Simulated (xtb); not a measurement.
# C2H3AuFN (SMILES CC#[N+][Au-][F]): GFN0-xTB

Aim: the energy change on altering one bond length of C2H3AuFN at GFN0-xTB, from 2 runs. 

The calculation is run with xtb 6.7.1.

18 further runs of the same task are left out: 18 set aside as unsound or not needed.

## (1) The molecule

C2H3AuFN: 8 atoms, total charge 0, spin state singlet. SMILES: `CC#[N+][Au-][F]`. The shape comes from GFN2-xTB, which is rough for such elements, and wasn't checked as a minimum.

Bond lengths: C1–C2 1.425 Å, C2–N3 1.150 Å, N3–Au4 1.822 Å, Au4–F5 1.875 Å, C1–H6 1.090 Å, C1–H7 1.090 Å, C1–H8 1.090 Å. Angles: C1–C2–N3 179.9°, C2–N3–Au4 172.3°, N3–Au4–F5 178.3°, C2–C1–H6 109.4°, C2–C1–H7 109.8°, C2–C1–H8 109.9°, H6–C1–H7 109.3°, H6–C1–H8 109.3°, H7–C1–H8 109.3°.

## (2) Energy and gradient at GFN0-xTB

Input file mol.coord:

```
$coord
     -2.449141749299      0.171360364981     -2.048444221833  c
     -0.425755295878     -0.120148787004     -0.294816172703  c
      1.207421610068     -0.360692025407      1.119549345273  n
      3.896898727897     -0.302053823760      3.267790003748  au
      6.676818138050     -0.140104294880      5.457529047919  f
     -2.551697186082      2.138829822374     -2.652343999480  h
     -2.125847403898     -1.027274018608     -3.691334320060  h
     -4.228677943598     -0.359917237696     -1.157948580126  h
$end
```

Launch:

```console
$ xtb mol.coord --gfn0 --grad --json > run.log 2> xtb.err
```

What it wrote:

```text
* xtb version 6.7.1
[...]
[WARNING] Please study the warnings concerning your input carefully
-1- prog_main_parseArguments: The use of '--gfn0' is discouraged, please use '--gfn 0' next time
########################################################################
[...]
          :  # basis functions                  32          :
[...]
          :  # electrons                        34          :
[...]
 Zeroth order Hamiltonian       ...        0 min,  0.000 sec ( 12.664%)
[...]
         ::                     SUMMARY                     ::
         :::::::::::::::::::::::::::::::::::::::::::::::::::::
         :: total energy             -17.557099151301 Eh    ::
         :: gradient norm              0.060205750761 Eh/a0 ::
         :: HOMO-LUMO gap              4.280656561399 eV    ::
         ::.................................................::
         :: H0 energy                -17.697600771368 Eh    ::
         :: repulsion energy           0.190589037063 Eh    ::
         :: electrostat energy        -0.039584624837 Eh    ::
         :: -> Gsolv                   0.000000000000 Eh    ::
         ::    -> Gsasa                0.000000000000 Eh    ::
         ::    -> Gshift               0.000000000000 Eh    ::
         :: dispersion energy         -0.001779628491 Eh    ::
         :: short-range corr.         -0.008723163668 Eh    ::
         :: add. restraining           0.000000000000 Eh    ::
         :: total charge              -0.000000000000 e     ::
         :::::::::::::::::::::::::::::::::::::::::::::::::::::
[...]
        17        2.0000           -0.3941561             -10.7255 (HOMO)
        18                         -0.2368449              -6.4449 (LUMO)
[...]
     #   Z          covCN         q      C6AA      α(0)
     1   6 c        3.754    -0.420    33.330     8.331
     2   6 c        1.916     0.346    23.877     7.882
     3   7 n        1.817    -0.407    31.327     8.323
     4  79 au       1.704     0.045   313.506    33.590
     5   9 f        0.773    -0.127    10.564     3.744
     6   1 h        0.924     0.188     1.162     1.686
     7   1 h        0.925     0.188     1.162     1.686
     8   1 h        0.925     0.188     1.162     1.686
[...]
     #   Z sym  total        # sym  WBO       # sym  WBO       # sym  WBO
 ---------------------------------------------------------------------------
     1   6 c    3.969 --     2 c    1.058     8 h    0.953     7 h    0.953
                             6 h    0.952
     2   6 c    3.851 --     3 n    2.599     1 c    1.058     4 au   0.158
     3   7 n    3.463 --     2 c    2.599     4 au   0.734
     4  79 au   1.567 --     3 n    0.734     5 f    0.645     2 c    0.158
     5   9 f    0.680 --     4 au   0.645
     6   1 h    0.985 --     1 c    0.952
     7   1 h    0.985 --     1 c    0.953
     8   1 h    0.985 --     1 c    0.953
 ---------------------------------------------------------------------------
[...]
          | TOTAL ENERGY              -17.557099151301 Eh   |
          | GRADIENT NORM               0.060205750761 Eh/α |
          | HOMO-LUMO GAP               4.280656561399 eV   |
           -------------------------------------------------
[...]
```

Standard error:

```text
normal termination of xtb
```

Wall time 0.043 s (1 thread of Intel Xeon Platinum 8259CL at 2.50GHz (Skylake/Cascade Lake), shared host).

## (3) The distorted shape, same level

Input file start.xyz:

```xyz
8
C2H3AuFN
C     -1.83139     0.16781    -1.54797
C     -0.22530    -0.06358    -0.15601
N      0.63894    -0.19087     0.59244
Au     2.06215    -0.15984     1.72924
F      3.53322    -0.07414     2.88800
H     -1.88566     1.20895    -1.86754
H     -1.66031    -0.46648    -2.41735
H     -2.77308    -0.11333    -1.07674
```

Launch:

```console
$ xtb start.xyz --grad --gfn 0 | tee out.txt
```

What it wrote:

```text
* xtb version 6.7.1
[...]
          :  # basis functions                  32          :
[...]
          :  # electrons                        34          :
[...]
 Zeroth order Hamiltonian       ...        0 min,  0.000 sec ( 12.640%)
[...]
         ::                     SUMMARY                     ::
         :::::::::::::::::::::::::::::::::::::::::::::::::::::
         :: total energy             -17.474409628600 Eh    ::
         :: gradient norm              0.082945116301 Eh/a0 ::
         :: HOMO-LUMO gap              1.702170789788 eV    ::
         ::.................................................::
         :: H0 energy                -17.587406839452 Eh    ::
         :: repulsion energy           0.165359301337 Eh    ::
         :: electrostat energy        -0.040217469945 Eh    ::
         :: -> Gsolv                   0.000000000000 Eh    ::
         ::    -> Gsasa                0.000000000000 Eh    ::
         ::    -> Gshift               0.000000000000 Eh    ::
         :: dispersion energy         -0.001760737005 Eh    ::
         :: short-range corr.         -0.010383883536 Eh    ::
         :: add. restraining           0.000000000000 Eh    ::
         :: total charge               0.000000000000 e     ::
         :::::::::::::::::::::::::::::::::::::::::::::::::::::
[...]
        17        2.0000           -0.3948199             -10.7436 (HOMO)
        18                         -0.3322663              -9.0414 (LUMO)
[...]
     #   Z          covCN         q      C6AA      α(0)
     1   6 C        3.001    -0.510    46.299    11.127
     2   6 C        1.164     0.259    31.128     9.403
     3   7 N        1.817    -0.348    29.673     8.101
     4  79 Au       1.704     0.041   313.834    33.608
     5   9 F        0.773    -0.127    10.557     3.743
     6   1 H        0.924     0.228     0.968     1.539
     7   1 H        0.925     0.228     0.968     1.539
     8   1 H        0.925     0.228     0.968     1.539
[...]
     #   Z sym  total        # sym  WBO       # sym  WBO       # sym  WBO
 ---------------------------------------------------------------------------
     1   6 C    3.882 --     7 H    0.994     8 H    0.994     6 H    0.994
                             2 C    0.719
     2   6 C    3.624 --     3 N    2.695     1 C    0.719     4 Au   0.189
     3   7 N    3.517 --     2 C    2.695     4 Au   0.706
     4  79 Au   1.633 --     3 N    0.706     5 F    0.646     2 C    0.189
     5   9 F    0.681 --     4 Au   0.646
     6   1 H    0.990 --     1 C    0.994
     7   1 H    0.990 --     1 C    0.994
     8   1 H    0.990 --     1 C    0.994
 ---------------------------------------------------------------------------
[...]
          | TOTAL ENERGY              -17.474409628600 Eh   |
          | GRADIENT NORM               0.082945116301 Eh/α |
          | HOMO-LUMO GAP               1.702170789788 eV   |
           -------------------------------------------------
[...]
```

Standard error:

```text
normal termination of xtb
```

It took 0.047 s on 1 thread of Intel Xeon Platinum 8259CL at 2.50GHz (Skylake/Cascade Lake), shared host.

## (4) Results

At GFN0-xTB:

| quantity | value |
| --- | --- |
| first shape: total energy | -17.55710 Eh |
| first shape: dipole moment | 13.67 D |
| first shape: HOMO energy | -10.73 eV |
| first shape: LUMO energy | -6.44 eV |
| first shape: HOMO–LUMO gap | 4.28 eV |
| first shape: dispersion energy | -4.67 kJ/mol |
| first shape: largest force on an atom | 2.494 eV/Å |
| first shape: mean polarisability (D4 model) | 66.9 bohr³ |
| distorted shape: total energy | -17.47441 Eh |
| distorted shape: dipole moment | 13.42 D |
| distorted shape: HOMO energy | -10.74 eV |
| distorted shape: LUMO energy | -9.04 eV |
| distorted shape: HOMO–LUMO gap | 1.70 eV |
| distorted shape: dispersion energy | -4.62 kJ/mol |
| distorted shape: largest force on an atom | 2.896 eV/Å |
| distorted shape: mean polarisability (D4 model) | 70.6 bohr³ |
| energy change with the C1–C2 bond stretched from 1.425 to 2.138 Å | 2.250 eV |

What this shows: With the C1–C2 bond stretched from 1.425 to 2.138 Å the energy rises by 2.25 eV (217 kJ/mol). The first shape isn't relaxed at this level, so the change isn't measured from a minimum. The largest force (first shape) is 2.49 eV/Å: the shape isn't a stationary point for this species at this level.
